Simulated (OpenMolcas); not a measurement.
# C2H6Te (dimethyl telluride): a chain of runs

Wanted: a single-point energy (HF/ANO-RCC-MB), then a single-point energy (CASSCF(2,2)/ANO-RCC-VDZP), then an energy scan (CASPT2(2,2)/ANO-RCC-VDZP), then the energy along one coordinate (SC-NEVPT2(2,2)/ANO-RCC-VDZP), then the energy along one coordinate (MC-PDFT[tPBE](2,2)/ANO-RCC-VDZP) of C2H6Te (dimethyl telluride). 

The calculation is run with OpenMolcas 26.06.

## 1. The system as given

C2H6Te has 9 atoms, charge 0, and is taken as a singlet. SMILES: `C[Te]C`. Geometry: relaxed at PBE0-D4/def2-TZVP.

Bond lengths: C1–Te2 2.136 Å, Te2–C3 2.136 Å, C1–H4 1.088 Å, C1–H5 1.089 Å, C1–H6 1.088 Å, C3–H7 1.088 Å, C3–H8 1.089 Å, C3–H9 1.088 Å. Some angles: C1–Te2–C3 94.5°, Te2–C1–H4 109.8°, Te2–C1–H5 107.3°, Te2–C1–H6 109.8°, Te2–C3–H7 109.8°, Te2–C3–H8 107.3°, Te2–C3–H9 109.8°, H4–C1–H5 109.5°, H4–C1–H6 110.7°, H5–C1–H6 109.5°.

## 2. A single-point energy at HF/ANO-RCC-MB (DKH2) (run 1)

File struct.xyz:

```xyz
9

C     -0.777200     1.019100    -0.891200
Te     1.243600     0.371500    -0.646000
C      0.782100    -1.033900     0.895200
H     -1.399600     0.180000    -1.196200
H     -0.781500     1.778500    -1.672300
H     -1.141900     1.451600     0.038500
H      0.094100    -1.786500     0.514800
H      1.716500    -1.510400     1.189400
H      0.352600    -0.516200     1.750700
```

File step1.inp:

```
>>> EXPORT MOLCAS_PRINT=2

&GATEWAY
  Coord
  struct.xyz
  Basis
  ANO-RCC-MB
  Group
  NoSym

&SEWARD

&SCF
  PrOrbitals
  0

&LOCALISATION
  Occupied
  Freeze
  Pipek-Mezey

&LOCALISATION
  FileOrb
  $Project.LocOrb
  Virtual
  Pipek-Mezey
```

The run is started by

```bash
$ export MOLCAS_MEM=1860
$ pymolcas step1.inp > step1.log
```

Standard output:

```text
--- Start Module: gateway ---
[...]
--- Stop Module: gateway /rc=_RC_ALL_IS_WELL_ ---
[...]
      Basis functions           43
[...]
       Convergence after   8 Iterations
[...]
::    Total SCF energy                              -6868.3453944270
[...]
      Total spin, S                                     0.0000000000
[...]
      Total electronic charge=   70.000000
      Total            charge=   -0.000000
[...]
      Dipole Moment (debye):
      Origin of the operator (angstrom)=    1.0031    0.2981   -0.5204
                   X= -1.0275E+00               Y= -3.1367E-01               Z=  5.3630E-01           Total=  1.2007E+00
      Quadrupole Moment (debye*angstrom):
[...]
--- Start Module: localisation ---
[...]
--- Stop Module: localisation /rc=_RC_ALL_IS_WELL_ ---
--- Start Module: localisation ---
[...]
--- Stop Module: localisation /rc=_RC_ALL_IS_WELL_ ---
[...]
```

It took 5.7 s on 1 thread of Arm Neoverse V1, shared host; peak memory 0.41 GiB.

## 3. The energy at CASSCF(2,2)/ANO-RCC-VDZP (DKH2, RICD fitting) (run 2)

struct.xyz is that of step 2.

File step2.inp:

```
>>> EXPORT MOLCAS_PRINT=2

&GATEWAY
 Coord
 struct.xyz
 Basis
 ANO-RCC-MB
 Group
 NoSym

&SEWARD

&RASSCF
 FileOrb
 $CurrDir/step1.LocOrb
 Alter
 2
 1 32 35
 1 36 40
 Spin
 1
 Nactel
 2 0 0
 Inactive
 34
 Ras2
 2
 OrbListing
 Nothing
>>> COPY $Project.RunFile RUNFIL1
>>> COPY $Project.RasOrb INPORB

&GATEWAY
 Coord
 struct.xyz
 Basis
 ANO-RCC-VDZP
 Group
 NoSym
 RICD

&SEWARD
>>> COPY $Project.RunFile RUNFIL2

&EXPBAS

&RASSCF
 FileOrb
 $Project.ExpOrb
 Spin
 1
 Nactel
 2 0 0
 Inactive
 34
 Ras2
 2
 OrbListing
 Nothing
```

The run is started by

```bash
$ export MOLCAS_MEM=1860
$ pymolcas step2.inp > step2.log
```

Standard output:

```text
--- Start Module: gateway ---
[...]
      Basis functions           43
[...]
      Number of active orbitals                  2
[...]
      Spin quantum number                      0.0
[...]
      Active orbitals                            2
[...]
      Number of CSFs                             3
[...]
      Number of root(s) required                 1
[...]
      Convergence after 10 iterations
[...]
      printout of CI-coefficients larger than  0.05 for root  1
      energy=   -6868.359496
      conf/sym  11     Coeff  Weight
             1  20   0.99560 0.99122
             3  02  -0.09373 0.00878
      Natural orbitals and occupation numbers for root  1
      sym 1:   1.982430   0.017570
      ************************************************************************************************************************
      *                                                    Final results                                                     *
[...]
::    RASSCF root number  1 Total energy:  -6868.35949631
[...]
      Basis functions          101
[...]
      Convergence after 13 iterations
[...]
      Natural orbitals and occupation numbers for root  1
      sym 1:   1.982954   0.017046
      ************************************************************************************************************************
      *                                                    Final results                                                     *
[...]
::    RASSCF root number  1 Total energy:  -6868.52111774
[...]
      Total electronic charge=   70.000000
      Total            charge=   -0.000000
[...]
      Dipole Moment (debye):
      Origin of the operator (angstrom)=    1.0031    0.2981   -0.5204
                   X= -1.1521E+00               Y= -3.3351E-01               Z=  6.1049E-01           Total=  1.3458E+00
      Quadrupole Moment (debye*angstrom):
[...]
```

Run time: 23 s. Hardware: 1 thread of Arm Neoverse V1, shared host; peak memory 0.41 GiB.

## 4. An energy scan at CASPT2(2,2)/ANO-RCC-VDZP (DKH2, RICD fitting, ipea shift 0.25 Eh, pt2 variant SS) (run 3)

File step3.inp:

```
* C2H6Te CASPT2
>>> COPY $CurrDir/step2.RasOrb $Project.RasOrb
>>> ForEach K in (1, 2, 3, 4, 5, 6, 7, 8, 9)

&GATEWAY
 Coord=$CurrDir/point$K.xyz
 Basis=ANO-RCC-VDZP
 Group=NoSym
 RICD

&SEWARD

&RASSCF
 FileOrb=$Project.RasOrb
 Spin=1
 Nactel=2 0 0
 Inactive=34
 Ras2=2
 OrbListing=Nothing

&CASPT2
 Imaginary=0.2
 Frozen=20
>>> EndDo
```

The run is started by

```bash
$ export MOLCAS_MEM=1860
$ pymolcas step3.inp > step3.log
```

Standard output:

```text
[...]
      Basis functions          101
[...]
      Number of active orbitals                  2
[...]
      Spin quantum number                      0.0
[...]
      Active orbitals                            2
[...]
      Number of CSFs                             3
[...]
      Number of root(s) required                 1
[...]
      Convergence after 10 iterations
[...]
      printout of CI-coefficients larger than  0.05 for root  1
      energy=   -6868.510045
      conf/sym  11     Coeff  Weight
             1  20   0.99703 0.99408
             3  02  -0.07696 0.00592
      Natural orbitals and occupation numbers for root  1
      sym 1:   1.988153   0.011847
      ************************************************************************************************************************
      *                                                    Final results                                                     *
[...]
::    RASSCF root number  1 Total energy:  -6868.51004549
[...]
::    CASPT2 Root  1     Total energy:  -6869.25307836
[...]
      Convergence after 10 iterations
[...]
      Natural orbitals and occupation numbers for root  1
      sym 1:   1.982974   0.017026
      ************************************************************************************************************************
      *                                                    Final results                                                     *
[...]
      Convergence after 11 iterations
[...]
      Convergence after 12 iterations
[...]
      Convergence after 12 iterations
[...]
::    RASSCF root number  1 Total energy:  -6868.37080177
[...]
::    CASPT2 Root  1     Total energy:  -6869.10455241
[...]
      Convergence after 10 iterations
[...]
::    RASSCF root number  1 Total energy:  -6868.36148612
[...]
      Reference weight:           0.82675
[...]
::    CASPT2 Root  1     Total energy:  -6869.09335747
[...]
```

Wall time 2.7 min (1 thread of Arm Neoverse V1, shared host); peak memory 0.37 GiB.

The scan, from its lowest point:

```tsv
H4–C1 (Å)	energy (kJ/mol)
0.980	27.5
1.088	0.0
1.197	13.3
1.360	69.1
1.578	162.6
1.850	267.4
2.177	355.7
2.612	417.4
3.265	446.8
```

## 5. An energy scan at SC-NEVPT2(2,2)/ANO-RCC-VDZP (DKH2, RICD fitting, pt2 variant SC-NEVPT2) (run 4)

File step4.inp:

```
* C2H6Te NEVPT2
>>> COPY $CurrDir/step2.RasOrb $Project.RasOrb
>>> ForEach K in (1, 2, 3, 4, 5, 6, 7, 8, 9)
&gateway
coord=$CurrDir/point$K.xyz
basis=ANO-RCC-VDZP
group=NoSym
ricd
&seward
&rasscf
fileorb=$Project.RasOrb
spin=1
nactel=2 0 0
inactive=34
ras2=2
orblisting=Nothing
&caspt2
sc-nevpt2
frozen=20
>>> EndDo
```

The run is started by

```bash
$ export MOLCAS_MEM=1860
$ pymolcas step4.inp > step4.log
```

Standard output:

```text
--- Start Module: gateway ---
[...]
      Basis functions          101
[...]
      Number of active orbitals                  2
[...]
      Spin quantum number                      0.0
[...]
      Active orbitals                            2
[...]
      Number of CSFs                             3
[...]
      Number of root(s) required                 1
[...]
      Convergence after 10 iterations
[...]
      printout of CI-coefficients larger than  0.05 for root  1
      energy=   -6868.510045
      conf/sym  11     Coeff  Weight
             1  20   0.99703 0.99408
             3  02  -0.07696 0.00592
      Natural orbitals and occupation numbers for root  1
      sym 1:   1.988153   0.011847
      ************************************************************************************************************************
      *                                                    Final results                                                     *
[...]
::    RASSCF root number  1 Total energy:  -6868.51004549
[...]
::    SC-NEVPT2 Root  1     Total energy:  -6869.24982242
[...]
      Convergence after 10 iterations
[...]
      Natural orbitals and occupation numbers for root  1
      sym 1:   1.982974   0.017026
      ************************************************************************************************************************
      *                                                    Final results                                                     *
[...]
      Convergence after 11 iterations
[...]
      Convergence after 12 iterations
[...]
      Convergence after 12 iterations
[...]
::    RASSCF root number  1 Total energy:  -6868.37080177
[...]
::    SC-NEVPT2 Root  1     Total energy:  -6869.10112572
[...]
      Convergence after 10 iterations
[...]
::    RASSCF root number  1 Total energy:  -6868.36148612
[...]
::    SC-NEVPT2 Root  1     Total energy:  -6869.09019718
[...]
```

Wall time 2.7 min (1 thread of Arm Neoverse V1, shared host); peak memory 0.37 GiB.

The scan, from its lowest point:

```tsv
H4–C1 (Å)	energy (kJ/mol)
0.980	28.6
1.088	0.0
1.197	12.3
1.360	67.1
1.578	160.2
1.850	266.1
2.177	356.3
2.612	419.0
3.265	447.7
```

## 6. An energy scan at MC-PDFT[tPBE](2,2)/ANO-RCC-VDZP (DKH2, RICD fitting) (run 5)

File step5.input:

```
>>> COPY $CurrDir/step2.RasOrb $Project.RasOrb
>>> ForEach K in (1, 2, 3, 4, 5, 6, 7, 8, 9)
&GATEWAY
COORD = $CurrDir/point$K.xyz
BASIS = ANO-RCC-VDZP
GROUP = NoSym
RICD
&SEWARD
&RASSCF
FILEORB = $Project.RasOrb
SPIN = 1
NACTEL = 2 0 0
INACTIVE = 34
RAS2 = 2
ORBLISTING = Nothing
&MCPDFT
KSDFT = T:PBE
>>> EndDo
```

The run is started by

```bash
$ export MOLCAS_MEM=1860
$ pymolcas step5.input > step5.log
```

Standard output:

```text
--- Start Module: gateway ---
[...]
      Basis functions          101
[...]
      Number of active orbitals                  2
[...]
      Spin quantum number                      0.0
[...]
      Active orbitals                            2
[...]
      Number of CSFs                             3
[...]
      Number of root(s) required                 1
[...]
      Convergence after 10 iterations
[...]
      printout of CI-coefficients larger than  0.05 for root  1
      energy=   -6868.510045
      conf/sym  11     Coeff  Weight
             1  20   0.99703 0.99408
             3  02  -0.07696 0.00592
      Natural orbitals and occupation numbers for root  1
      sym 1:   1.988153   0.011847
      ************************************************************************************************************************
      *                                                    Final results                                                     *
[...]
::    RASSCF root number  1 Total energy:  -6868.51004549
[...]
::    MCPDFT root number  1 Total energy:  -6871.43333789
[...]
      Convergence after 10 iterations
[...]
      Natural orbitals and occupation numbers for root  1
      sym 1:   1.982974   0.017026
      ************************************************************************************************************************
      *                                                    Final results                                                     *
[...]
      Convergence after 11 iterations
[...]
      Convergence after 12 iterations
[...]
      Convergence after 12 iterations
[...]
::    RASSCF root number  1 Total energy:  -6868.37080177
[...]
::    MCPDFT root number  1 Total energy:  -6871.27552702
[...]
      Convergence after 10 iterations
[...]
::    RASSCF root number  1 Total energy:  -6868.36148612
[...]
::    MCPDFT root number  1 Total energy:  -6871.26362327
[...]
```

It took 2.8 min on 1 thread of Arm Neoverse V1, shared host; peak memory 0.37 GiB.

The scan, from its lowest point:

```tsv
H4–C1 (Å)	energy (kJ/mol)
0.980	27.3
1.088	0.0
1.197	13.1
1.360	68.8
1.578	163.4
1.850	273.0
2.177	370.4
2.612	441.6
3.265	472.9
```

## 7. Results

```
                                                         quantity           value
                               run 1, HF/ANO-RCC-MB: total energy  -6868.34539 Eh
                              run 1, HF/ANO-RCC-MB: dipole moment          1.20 D
                                run 1, HF/ANO-RCC-MB: HOMO energy        -8.62 eV
                                run 1, HF/ANO-RCC-MB: LUMO energy         4.27 eV
                              run 1, HF/ANO-RCC-MB: HOMO–LUMO gap        12.89 eV
                    run 2, CASSCF(2,2)/ANO-RCC-VDZP: total energy  -6868.52112 Eh
  run 2, CASSCF(2,2)/ANO-RCC-VDZP: dipole moment (CASSCF density)          1.35 D
       run 3, CASPT2(2,2)/ANO-RCC-VDZP: lowest energy of the scan  -6869.26354 Eh
    run 4, SC-NEVPT2(2,2)/ANO-RCC-VDZP: lowest energy of the scan  -6869.26071 Eh
run 5, MC-PDFT[tPBE](2,2)/ANO-RCC-VDZP: lowest energy of the scan  -6871.44373 Eh
```

**Reading.** Mulliken charges (run 2, CASSCF(2,2)/ANO-RCC-VDZP) run from -0.03 on H4 to +0.20 on Te2; they depend strongly on the basis.
